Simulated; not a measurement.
Consider vertical energies of changing the electron count of C2H6GeSi, SMILES [GeH3][C]1=C[SiH2]1 (unnamed code's Python interface).

`c2h6gesi_ip.py`:
```python
"""Vertical ionisation energy of C2H6GeSi."""

import dft as az


def single_point(molecule, charge=0, unpaired=0):
    calc = molecule.calculation().basis(gaussian="6-31G*").functional("cam_b3lyp")
    if charge:
        calc = calc.charge(charge)
    if unpaired:
        calc = calc.spin("collinear", total=unpaired)
    return calc.run(threads=1, pin="off").report["free_energy_ev"]

GEOMETRY = """
Ge   -0.80060    1.21500   -0.91310
C    -0.05140   -0.21780    0.00380
C    -0.08190   -1.64060    0.26510
Si    1.25450   -0.73690    1.09200
H    -2.03310    0.73840   -1.79760
H    -1.36220    2.31380    0.10400
H     0.23450    1.92350   -1.84180
H    -0.46400   -2.59370    0.09450
H     0.88150   -0.32350    2.51780
H     2.50580   -0.72930    0.47820
"""


def main() -> None:
    mol = az.Crystal.molecule()
    for line in GEOMETRY.strip().splitlines():
        symbol, *xyz = line.split()
        mol = mol.atom(symbol, [float(v) for v in xyz])

    # total-energy differences at one geometry
    parent = single_point(mol, 0, 0)
    cation = single_point(mol, 1, 1)
    print(f"E(N)   = {parent:.5f} eV")
    print(f"E(N-1) = {cation:.5f} eV  (1 unpaired)")
    print(f"vertical ionisation energy {cation - parent:.3f} eV")


if __name__ == "__main__":
    main()
```

What does it cost to change the electron count at this fixed geometry?

At this unrelaxed geometry removing an electron costs 9.16 eV.

The output:

```console
$ python c2h6gesi_ip.py
E(N)   = -66558.01415 eV
E(N-1) = -66548.85136 eV  (1 unpaired)
vertical ionisation energy 9.163 eV
```

Notes:
- Total energies depend on the basis set; only differences at equal settings carry meaning.
- The geometry is a force-field or estimated start, not a minimum of this method, and the basis set is short of its limit. All parts are taken at fixed geometry, without zero-point energy. At an unrelaxed start these energies can be a whole eV from those at the minimum, and a small affinity can change sign.
- Wall time of the script: 39 s on 1 thread of Arm Neoverse V1, on a shared host, peak memory 0.44 GiB.
